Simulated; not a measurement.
# Be3SeO2: from a guess to a relaxed structure, part 3 of 3

Where does this trial cell of Be3SeO2 go when cell and atoms are let free?

DFT PBE, scalar-relativistic, plane waves, PAW. The steps go on from the part before.

### Step 6. Full relaxation

The end of the coarse run is made exact in the group found at a tolerance of 0.06 Å and reduced to its primitive cell.

Input file input.yaml:

```yaml
crystal:
  lattice:
    - [4.9314765154, 0.0, 0.0]
    - [-2.4657382577, 4.2707839405, 0.0]
    - [0.0, 0.0, 2.5745527157]
  atoms:
    - { symbol: Be, position: [0.5, 0.0, 0.5] }
    - { symbol: Be, position: [0.5, 0.5, 0.5] }
    - { symbol: Be, position: [0.0, 0.5, 0.5] }
    - { symbol: Se, position: [0.0, 0.0, 0.0] }
    - { symbol: O, position: [0.3333333333, 0.6666666667, 0.0] }
    - { symbol: O, position: [0.6666666667, 0.3333333333, 0.0] }
basis:
  ecutwfc: 420
kpoints:
  mp_grid: { grid: [12, 12, 14] }
hamiltonian:
  xc: pbe
scf:
  occupations: { method: gaussian, width: 0.1 }
output:
  forces: true
  stress: true
  eigenvalues: true
  write_density: true
  write_potential: true
  elf: true
  volumetric_format: npy
relax:
  adjacent_minimum: "off"
  f_tol: 0.01
  max_steps: 80
  cell: { stress_tol: 0.05 }
```

Started as:

```sh
$ dft run input.yaml --threads 1 --pin off --max-ram 2560MiB --backend cpu --events-out ev --progress --plain --runs-dir out
```

The program printed:

```text
Warning: RAYON_NUM_THREADS=1 ignored (pool sized by the plan → 1); use --threads N
Engine: dft, x86_64-unknown-linux-gnu
Pseudopotentials: kind: paw
Pseudopotential: Be, paw, valence charge 2, recommended cutoff 420 eV (normal), Be.paw
Pseudopotential: Se, paw, valence charge 16, recommended cutoff 420 eV (normal), Se.paw
Pseudopotential: O, paw, valence charge 6, recommended cutoff 420 eV (normal), O.paw
Functional definition: PBE
  parameter kappa = 0.804
  parameter beta = 0.06672455060314922
  exchange = pbe_x(kappa = kappa, mu = beta*pi^2/3)
  correlation = pbe_c(beta = beta)
Crystal: 6 atoms, lattice volume = 54.223 Å³
Basis set: ecut = 420 eV, 1047 PW (Γ), exchange–correlation on 72×72×36 points (8 copies of the dense FFT grid, shifted against one another)
Bands: 23, of which v1, the nominal top of the filled ones, is band 17 counted from 1 (16 counted from 0)
Symmetry: 24 space group operations
Space group: P6/mmm (ITA 191), of the structure as read, at distance tolerance 3.8e-5 Å
k-points: 152 of 2016
Non-local potential: Be, projectors of the file, l = 0: 2, l = 1: 2, l = 2: 1
Non-local potential: Se, projectors of the file, l = 0: 2, l = 1: 2, l = 2: 3, l = 3: 1
Non-local potential: O, projectors of the file, l = 0: 2, l = 1: 2, l = 2: 1
PAW form: soft (Blöchl's): semilocal exchange-correlation on the pseudo side does not see the compensation charge
PAW one-centre angular grid: Be, 110 points (default); XC on 64 Gauss nodes
PAW one-centre angular grid: Se, 590 points (default); XC on 64 Gauss nodes
PAW one-centre angular grid: O, 110 points (default); XC on 64 Gauss nodes
Initial density: superposition of atomic densities (neutral atoms: chi_scale 0, normalization atom), corrected by the library's trained network
Initial wavefunctions: pseudopotential atomic-orbital guess
Functional: x = pbe(κ = 0.804, μ = 0.2195149727645171), c = pbe(β = 0.06672455060314922)
SCF iter   1: F=—  HF=-6882.219343 eV  |F-HF|=—  |Δ(HF+E_count)|=         —  Δρ=1.10e-2  dr2=1.01e-1  ethr=1.77e-3  ⟨swp⟩=5.4  Hψ=16845  notcnv=0
preconditioner: auto → none  [metal: Δε(μ)=0.051 eV  Ē_g=13.204 eV  σ=0.100 eV  W_gap=0.27  n_scr=8 (ndim 8)  ℏωp=24.7 eV  f_vac=0.000  D(μ)=0.82/eV (n_scr^D=6)  sad-step TF]
SCF iter   2: F=—  HF=-6882.206629 eV  |F-HF|=—  |Δ(HF+E_count)|=   1.27e-2  Δρ=7.11e-3  dr2=5.31e-2  ethr=2.97e-4  ⟨swp⟩=1.0  Hψ=4712  notcnv=0
SCF iter   3: F=—  HF=-6882.191747 eV  |F-HF|=—  |Δ(HF+E_count)|=   1.49e-2  Δρ=1.82e-3  dr2=3.77e-3  ethr=1.56e-4  ⟨swp⟩=2.1  Hψ=4112  notcnv=0
SCF iter   4: F=—  HF=-6882.190594 eV  |F-HF|=—  |Δ(HF+E_count)|=   1.15e-3  Δρ=2.17e-4  dr2=1.13e-5  ethr=1.11e-5  ⟨swp⟩=1.8  Hψ=4598  notcnv=0  defer=51
SCF iter   5: F=—  HF=-6882.190554 eV  |F-HF|=—  |Δ(HF+E_count)|=   4.05e-5  Δρ=2.64e-5  dr2=5.20e-7  ethr=3.31e-8  ⟨swp⟩=2.0  Hψ=6112  notcnv=0  defer=84
SCF iter   6: F=-6882.190554 eV  HF=-6882.190554 eV  |F-HF|=6.69e-8  |Δ(HF+E_count)|=   1.44e-7  Δρ=7.34e-6  dr2=2.84e-8  ethr=2.94e-10  ⟨swp⟩=11.0  Hψ=26904  notcnv=0
SCF 1 converged in 6 iterations: F = -6882.190554 eV  dr2 = 2.84e-8
  Residual-converged pass: ⟨swp⟩=1.0  Hψ=4105  notcnv=0  max |occ|·‖R‖ = 7.0e-9 eV (tolerance 1.0e-8 eV)  dr2=2.84e-8  dr2_onsite=5.37e-8  max |Δocc| = 9.9e-12
relax step   1: F+E_penalty+E_count = -6882.19055361 eV  Δ(F+E_penalty+E_count) = +0.000e0 eV  max|allowed force component| = 2.591e-16 eV/Å  Δτ_max = 0.0000 Å  P = -1.311 GPa  Ω = 54.223 Å³  (6 SCF iters, dr2 threshold 1.00e-7 eV, accepted)
Crystal: 6 atoms, lattice volume = 54.288 Å³
Initial density: handed on by an earlier stage of this run
Initial wavefunctions: those handed on with the density
iter 1 solved again at ethr=5.20e-6 eV; its pass at ethr=3.10e-3 eV (dr2=1.77e-3 eV) is discarded
SCF iter   1: F=—  HF=-6882.192191 eV  |F-HF|=—  |Δ(HF+E_count)|=         —  Δρ=3.19e-3  dr2=1.80e-3  ethr=5.20e-6  ⟨swp⟩=1.5  Hψ=19156  notcnv=0
preconditioner: auto → none  [metal: Δε(μ)=0.018 eV  Ē_g=13.336 eV  σ=0.100 eV  W_gap=0.10  n_scr=8 (ndim 8)  ℏωp=24.7 eV  f_vac=0.000  D(μ)=1.08/eV (n_scr^D=6)]
SCF iter   2: F=—  HF=-6882.191747 eV  |F-HF|=—  |Δ(HF+E_count)|=   4.45e-4  Δρ=1.44e-3  dr2=2.63e-4  ethr=5.20e-6  ⟨swp⟩=1.3  Hψ=3601  notcnv=0
SCF iter   3: F=—  HF=-6882.191637 eV  |F-HF|=—  |Δ(HF+E_count)|=   1.10e-4  Δρ=1.34e-4  dr2=2.00e-6  ethr=7.72e-7  ⟨swp⟩=2.1  Hψ=5000  notcnv=0
iter 4 did not close the SCF: its close was put off for the readings that it lacked (scf_convergence_deferred on its scf_iter line)
SCF iter   4: F=-6882.191637 eV  HF=-6882.191638 eV  |F-HF|=1.21e-7  |Δ(HF+E_count)|=   7.69e-7  Δρ=2.64e-5  dr2=1.72e-7  ethr=5.88e-9  ⟨swp⟩=2.0  Hψ=6074  notcnv=0
iter 5 did not close the SCF: its close was put off for the readings that it lacked (scf_convergence_deferred on its scf_iter line)
SCF iter   5: F=-6882.191638 eV  HF=-6882.191638 eV  |F-HF|=1.96e-9  |Δ(HF+E_count)|=   1.19e-8  Δρ=5.24e-6  dr2=4.25e-9  ethr=5.07e-10  ⟨swp⟩=2.0  Hψ=6068  notcnv=0
SCF iter   6: F=-6882.191638 eV  HF=-6882.191638 eV  |F-HF|=4.09e-11  |Δ(HF+E_count)|=   2.63e-9  Δρ=7.27e-7  dr2=1.42e-10  ethr=1.25e-11  ⟨swp⟩=4.3  Hψ=17943  notcnv=0
SCF 2 converged in 6 iterations: F = -6882.191638 eV  dr2 = 1.42e-10
relax step   2: F+E_penalty+E_count = -6882.19163758 eV  Δ(F+E_penalty+E_count) = -1.084e-3 eV  max|allowed force component| = 1.018e-16 eV/Å  Δτ_max = 0.0000 Å  P = -0.995 GPa  Ω = 54.288 Å³  energy of the carried Pulay correction = -3.741e-4 eV  (6 SCF iters, dr2 threshold 6.00e-7 eV, accepted)
Crystal: 6 atoms, lattice volume = 53.902 Å³
iter 1 solved again at ethr=1.53e-6 eV; its pass at ethr=3.10e-3 eV (dr2=5.19e-4 eV) is discarded
SCF iter   1: F=—  HF=-6882.203180 eV  |F-HF|=—  |Δ(HF+E_count)|=         —  Δρ=1.54e-3  dr2=5.26e-4  ethr=1.53e-6  ⟨swp⟩=2.0  Hψ=19139  notcnv=0
preconditioner: auto → none  [metal: Δε(μ)=0.028 eV  Ē_g=13.379 eV  σ=0.100 eV  W_gap=0.16  n_scr=8 (ndim 8)  ℏωp=24.8 eV  f_vac=0.000  D(μ)=0.92/eV (n_scr^D=6)]
SCF iter   2: F=—  HF=-6882.202994 eV  |F-HF|=—  |Δ(HF+E_count)|=   1.85e-4  Δρ=6.84e-4  dr2=7.18e-5  ethr=1.53e-6  ⟨swp⟩=2.1  Hψ=4728  notcnv=0
SCF iter   3: F=—  HF=-6882.202984 eV  |F-HF|=—  |Δ(HF+E_count)|=   1.07e-5  Δρ=8.83e-5  dr2=1.15e-6  ethr=2.11e-7  ⟨swp⟩=2.5  Hψ=5245  notcnv=0
iter 4 did not close the SCF: its close was put off for the readings that it lacked (scf_convergence_deferred on its scf_iter line)
SCF iter   4: F=-6882.202984 eV  HF=-6882.202984 eV  |F-HF|=1.59e-9  |Δ(HF+E_count)|=   1.35e-7  Δρ=1.69e-5  dr2=4.61e-8  ethr=3.38e-9  ⟨swp⟩=2.0  Hψ=6066  notcnv=0
iter 5 did not close the SCF: its close was put off for the readings that it lacked (scf_convergence_deferred on its scf_iter line)
SCF iter   5: F=-6882.202984 eV  HF=-6882.202984 eV  |F-HF|=3.43e-10  |Δ(HF+E_count)|=   2.01e-8  Δρ=3.74e-6  dr2=2.74e-9  ethr=1.36e-10  ⟨swp⟩=2.0  Hψ=6093  notcnv=0
SCF iter   6: F=-6882.202984 eV  HF=-6882.202984 eV  |F-HF|=6.91e-11  |Δ(HF+E_count)|=   1.23e-9  Δρ=8.48e-7  dr2=2.47e-10  ethr=8.05e-12  ⟨swp⟩=4.0  Hψ=17014  notcnv=0
SCF 3 converged in 6 iterations: F = -6882.202984 eV  dr2 = 2.47e-10
relax step   3: F+E_penalty+E_count = -6882.20298370 eV  Δ(F+E_penalty+E_count) = -1.135e-2 eV  max|allowed force component| = 7.401e-17 eV/Å  Δτ_max = 0.0000 Å  P = -0.274 GPa  Ω = 53.902 Å³  energy of the carried Pulay correction = +8.096e-4 eV  (6 SCF iters, dr2 threshold 6.00e-7 eV, accepted)
[... 13 lines left out ...]
relax step   4: F+E_penalty+E_count = -6882.20337594 eV  Δ(F+E_penalty+E_count) = -3.922e-4 eV  max|allowed force component| = 2.405e-16 eV/Å  Δτ_max = 0.0000 Å  P = -0.009 GPa  Ω = 53.800 Å³  energy of the carried Pulay correction = +1.103e-3 eV  (6 SCF iters, dr2 threshold 2.74e-7 eV, accepted)
[... 11 lines left out ...]
relax step   5: F+E_penalty+E_count = -6882.20239145 eV  Δ(F+E_penalty+E_count) = +9.845e-4 eV  max|allowed force component| = 1.634e-16 eV/Å  Δτ_max = 0.0000 Å  P = -0.042 GPa  Ω = 53.800 Å³  stress off target by 8.50e-2 GPa  SCF on the basis re-selected at this cell (its energy is not comparable with the rows above)  (6 SCF iters)
[... 15 lines left out ...]
relax step   6: F+E_penalty+E_count = -6882.20243577 eV  Δ(F+E_penalty+E_count) = -4.432e-5 eV  max|allowed force component| = 7.401e-17 eV/Å  Δτ_max = 0.0000 Å  P = -0.000 GPa  Ω = 53.785 Å³  energy of the carried Pulay correction = +4.158e-5 eV  (6 SCF iters, accepted)
iter 1 solved again at ethr=2.78e-7 eV; its pass at ethr=3.10e-3 eV (dr2=9.45e-5 eV) is discarded
SCF iter   1: F=—  HF=-6882.202458 eV  |F-HF|=—  |Δ(HF+E_count)|=         —  Δρ=2.56e-6  dr2=8.51e-10  ethr=2.78e-7  ⟨swp⟩=2.2  Hψ=23365  notcnv=0
eigensolver tolerance schedule: the retry pair's looser diagonalisation over-reported the residual by 111123.25 of it (diagonalisation noise at an unbounded share of the residual, at the tolerance the schedule requests for it); recorded, not acted on — ethr = c·dr2/N_el stays at c = 1.0e-1
preconditioner: auto → none  [metal: Δε(μ)=0.042 eV  Ē_g=13.397 eV  σ=0.100 eV  W_gap=0.23  n_scr=8 (ndim 8)  ℏωp=24.8 eV  f_vac=0.000  D(μ)=0.90/eV (n_scr^D=6)]
SCF iter   2: F=—  HF=-6882.202398 eV  |F-HF|=—  |Δ(HF+E_count)|=   6.03e-5  Δρ=1.06e-6  dr2=2.00e-10  ethr=2.50e-12  ⟨swp⟩=3.0  Hψ=7863  notcnv=0
iter 3 did not close the SCF: its close was put off for the readings that it lacked (scf_convergence_deferred on its scf_iter line)
SCF iter   3: F=-6882.202398 eV  HF=-6882.202398 eV  |F-HF|=7.28e-11  |Δ(HF+E_count)|=  1.22e-10  Δρ=6.35e-7  dr2=5.94e-11  ethr=1.00e-12  ⟨swp⟩=1.0  Hψ=3496  notcnv=0
iter 4 did not close the SCF: its close was put off for the readings that it lacked (scf_convergence_deferred on its scf_iter line)
SCF iter   4: F=-6882.202398 eV  HF=-6882.202398 eV  |F-HF|=2.73e-12  |Δ(HF+E_count)|=  8.55e-11  Δρ=3.63e-8  dr2=2.97e-13  ethr=1.00e-12  ⟨swp⟩=1.0  Hψ=3496  notcnv=0
iter 5 did not close the SCF: its close was put off for the readings that it lacked (scf_convergence_deferred on its scf_iter line)
SCF iter   5: F=-6882.202398 eV  HF=-6882.202398 eV  |F-HF|=3.64e-12  |Δ(HF+E_count)|=    0.00e0  Δρ=1.62e-8  dr2=5.45e-14  ethr=1.00e-12  ⟨swp⟩=1.0  Hψ=3496  notcnv=0
iter 6 did not close the SCF: its close was put off for the readings that it lacked (scf_convergence_deferred on its scf_iter line)
SCF iter   6: F=-6882.202398 eV  HF=-6882.202398 eV  |F-HF|=9.09e-13  |Δ(HF+E_count)|=  2.73e-12  Δρ=5.22e-9  dr2=7.08e-15  ethr=1.00e-12  ⟨swp⟩=1.0  Hψ=3496  notcnv=0
SCF iter   7: F=-6882.202398 eV  HF=-6882.202398 eV  |F-HF|=9.09e-13  |Δ(HF+E_count)|=  9.09e-13  Δρ=2.02e-9  dr2=9.29e-16  ethr=1.00e-12  ⟨swp⟩=2.0  Hψ=10092  notcnv=0
SCF 7 converged in 7 iterations: F = -6882.202398 eV  dr2 = 9.29e-16
relax step   7: F+E_penalty+E_count = -6882.20239780 eV  Δ(F+E_penalty+E_count) = +3.798e-5 eV  max|allowed force component| = 7.401e-17 eV/Å  Δτ_max = 0.0000 Å  P = -0.001 GPa  Ω = 53.785 Å³  stress off target by 1.16e-3 GPa  SCF on the basis re-selected at this cell (its energy is not comparable with the rows above)  (7 SCF iters)
basis re-selected at this cell: Δ(F+E_penalty+E_count) = +3.798e-5 eV, ΔP = -0.001 GPa vs the last step (what re-selecting the basis moved, of the pressure what is left beyond the Pulay correction that the steps carried, after the strain that the cell walked since its last selection, with what the two solves' SCF thresholds leave and, on support functions, any second-order correction that the steps lacked; it is no measure of the basis error at this ecutwfc). This SCF's stress stands 1.16e-3 GPa from its target on what of the cell is left free (relax.cell.stress_tol is 5.00e-2 GPa) and its largest allowed force component is 7.40e-17 eV/Å (relax.f_tol is 1.00e-2 eV/Å): within both
SCF converged after 7 iterations
Free energy (F): -6882.202398 eV
Harris-Foulkes:  -6882.202398 eV  (|F-HF|=9.09e-13)
Internal energy: -6882.197876 eV  (E = F + TS)
E sigma→0 (E₀):  -6882.200137 eV
Entropy (-TS):   -0.004522 eV (-0.754 meV/atom)
Fermi energy:    12.640184 eV
--- Per-component energies (eV) ---
  E_band       = -301.262242
  E_kinetic    = 531.330244
  E_local      = -2985.134388  (includes V_loc(G=0)·N_el)
  E_nonlocal   = -488.519665
  E_hartree    = 1423.649396
  E_xc         = -312.056342
  E_vxc        = -350.629893  (∫ρ·V_xc dr)
  E_paw        = -2404.843163  (= ΣΔE_a)
  E_vpaw       = 144.388386  (= ΣTr[D̂ρ^β])
  E_aug_tail   = 0.004283  (compensation charges beyond the density's cutoff)
  E_ewald      = -2646.628241
  E_smearing   = -0.004522  (= −TS)
  E_closure    = 0.000000  (closes the sum)
  Σ components = -6882.202398   (vs F -6882.202398, Δ=0.00e0)
--- Forces (eV/Å), atoms counted from 1 ---
  atom   1  Be     0.00000000     0.00000000     0.00000000
  atom   2  Be    -0.00000000     0.00000000     0.00000000
  atom   3  Be    -0.00000000    -0.00000000     0.00000000
  atom   4  Se     0.00000000    -0.00000000     0.00000000
  atom   5  O      0.00000000    -0.00000000     0.00000000
  atom   6  O      0.00000000     0.00000000    -0.00000000
  max |Σ_I F_I| component: 1.11e-16 eV/Å
--- Stress (GPa, compression-positive) ---
       -0.001159       0.000000      -0.000000
        0.000000      -0.001159      -0.000000
       -0.000000      -0.000000      -0.000502
  P = ⅓ Tr σ = -0.0009 GPa (-0.009 kbar)
--- Band table (eV; the first three rows and the last of 152) ---
  k-point 0: bands = ["-36.5032", "-36.3964", "-36.3964", "-36.2767", "-36.2767", "-10.4455", "-9.5846", "-3.5633", "3.0344", "3.0344", "3.1561", "3.1561", "6.5312", "7.4401", "8.3486", "8.3486", "12.4767", "15.6758", "16.5250", "17.0856", "17.0856", "19.1057", "19.1057"]
  k-point 1: bands = ["-36.4992", "-36.3976", "-36.3976", "-36.2766", "-36.2766", "-10.3954", "-9.5289", "-3.4603", "3.0714", "3.0714", "3.2517", "3.2517", "6.1841", "7.0379", "8.4126", "8.4126", "12.6785", "15.3673", "16.0947", "17.0468", "17.0468", "18.8522", "18.8522"]
  k-point 2: bands = ["-36.4882", "-36.4009", "-36.4009", "-36.2763", "-36.2763", "-10.2511", "-9.3674", "-3.1532", "3.1771", "3.1771", "3.5330", "3.5330", "5.3163", "6.0565", "8.5983", "8.5983", "12.9558", "13.4155", "16.9016", "16.9016", "17.1219", "18.0380", "18.0380"]
  k-point 151: bands = ["-36.4235", "-36.4200", "-36.4200", "-36.2744", "-36.2744", "-8.7311", "-8.7311", "-0.3058", "1.6659", "1.6659", "3.7522", "4.4745", "4.7576", "4.7576", "6.9619", "11.0379", "11.0379", "12.1666", "12.1666", "14.2154", "17.5980", "17.5980", "17.8783"]
--- Relaxed structure (5 steps of the walk, 5 accepted, 2 SCFs on fresh bases) ---
  F+E_penalty+E_count = -6882.20239780 eV   max|allowed force component| = 7.401e-17 eV/Å   (the final SCF, on the basis selected at the relaxed cell)
  cell:  # Å, volume = 53.7854 Å³
    - [4.939691645603927, 0.0, 0.0]
    - [-2.4698458228019633, 4.2778984519547585, 0.0]
    - [0.0, 0.0, 2.545270413423459]
  atoms:
    - { symbol: Be, position: [0.5, 1.6969518021131405e-35, 0.5000000000000001] }
    - { symbol: Be, position: [0.5, 0.5000000000000001, 0.5000000000000001] }
    - { symbol: Be, position: [5.551115123125783e-17, 0.5000000000000001, 0.5000000000000001] }
    - { symbol: Se, position: [8.109334197844854e-36, -2.507260967136024e-35, 0.0] }
    - { symbol: O, position: [0.3333333333333333, 0.6666666666666667, 0.0] }
    - { symbol: O, position: [0.6666666666666667, 0.3333333333333333, 0.0] }
```

Wall time 46 s (1 thread of Intel Xeon 6975P-C (Granite Rapids), shared host); peak memory 0.51 GiB.

The steps of the relaxation:

```
step  energy from step 1 (eV/cell)  largest force component (eV/Å)  pressure (GPa)  volume (Å³)
   1                        0.0000                          0.0000           -1.31        54.22
   2                       -0.0011                          0.0000           -0.99        54.29
   3                       -0.0124                          0.0000           -0.27        53.90
   4                       -0.0128                          0.0000           -0.01        53.80
   5                       -0.0118                          0.0000           -0.04        53.80
   6                       -0.0119                          0.0000            0.00        53.79
   7                       -0.0118                          0.0000            0.00        53.79
```

Step 1 is the start. Steps 5, 7 each repeat the geometry before them on a plane-wave basis chosen anew, so the energy can jump there without any move.

|  | before | after | change |
| --- | --- | --- | --- |
| a (Å) | 4.931 | 4.940 | +0.2 % |
| b (Å) | 4.931 | 4.940 | +0.2 % |
| c (Å) | 2.575 | 2.545 | -1.1 % |
| volume (Å³/atom) | 9.04 | 8.96 | -0.8 % |
| shortest distance (Å) | 1.919 | 1.911 | -0.4 % |
| space group (0.01 Å) | P6/mmm | P6/mmm | same |

Forces and stress were held to the start's 24 operations: a distortion of lower symmetry was not tested.

Density in a lattice plane of the grid's cell (edges 4.94 and 4.94 Å, at 0.000 of the third edge), which holds Se and O.

Ten even steps from ' ' (0.13 e/Å³) to '@' (45.31 e/Å³):
```
++::                                      ..--++
..                                          ..::
                                                
                                                
                  ..                            
              ........                          
              ......                            
            ......                              
                                                
                                                
                                                
                                ......          
                              ......            
                            ........            
                              ..                
                                                
                                                
..::..                                          
++++--..                                      ::
@@**::                                      ::**
```
Columns run along the first of these edges and rows up along the second, over one cell in 24 and 20 even steps from the bottom left corner. Atoms in the plane (fractional): Se at (0.00, 1.00), O at (0.33, 0.67), O at (0.67, 0.33).

ELF in the same plane.

Values, 12 rows by 12 columns:
```
0.50 0.80 0.69 0.19 0.15 0.38 0.38 0.14 0.19 0.69 0.80 0.51
0.81 0.69 0.20 0.19 0.67 0.81 0.67 0.19 0.19 0.69 0.81 0.80
0.56 0.19 0.19 0.71 0.73 0.75 0.71 0.19 0.18 0.56 0.69 0.69
0.12 0.15 0.67 0.73 0.32 0.72 0.66 0.15 0.11 0.18 0.19 0.19
0.10 0.38 0.81 0.75 0.72 0.80 0.40 0.12 0.15 0.19 0.19 0.14
0.13 0.38 0.67 0.71 0.66 0.40 0.16 0.40 0.66 0.71 0.67 0.38
0.10 0.14 0.19 0.19 0.15 0.12 0.40 0.80 0.72 0.75 0.81 0.38
0.12 0.19 0.19 0.18 0.11 0.15 0.66 0.72 0.32 0.73 0.67 0.15
0.56 0.69 0.69 0.56 0.18 0.19 0.71 0.75 0.73 0.71 0.19 0.19
0.81 0.80 0.81 0.69 0.19 0.19 0.67 0.81 0.67 0.19 0.20 0.69
0.50 0.51 0.80 0.69 0.19 0.14 0.38 0.38 0.15 0.19 0.69 0.80
0.12 0.50 0.81 0.56 0.12 0.10 0.13 0.10 0.12 0.56 0.81 0.50
```
Columns run along the first of these edges and rows up along the second, over one cell in 12 and 12 even steps from the bottom left corner. Atoms in the plane (fractional): Se at (0.00, 1.00), O at (0.33, 0.67), O at (0.67, 0.33).

Both are smooth fields of the valence electrons: close to the nuclei they are not physical.

Maxima of ELF outside the ion cores: 0.84 in the shell around O, 0.6 Å from O; 0.82 in the shell around Se, 0.8 Å from Se.

### Step 7. Outcome

What follows sums up all 3 parts. Changes of volume or cell count from the first structure of part 1.

| quantity | value |
| --- | --- |
| symmetry at the end (tolerance 0.05 Å) | space group P6/mmm (No. 191) |
| conventional cell | a = 4.940 Å, b = 4.940 Å, c = 2.545 Å, α = 90.00°, β = 90.00°, γ = 120.00° |
| volume | 8.96 Å³/atom |
| energy over the elements (uncorrected; H, N, O, F and Cl as molecules) | -0.81 eV/atom |
| gap on the mesh | none (metal) |

In words: The space group P6/mmm (No. 191) is kept, and the volume per atom shrinks by 16.3 % from the first guess. It lies below the elements, which doesn't yet make it stable: competing phases were not computed in this session. No finished test with a distortion of lower symmetry is shown, so the end may be a saddle point. A spin-polarised run here lost its starting moments, which speaks against magnetism, though one start doesn't rule it out. Other magnetic orders were not searched.
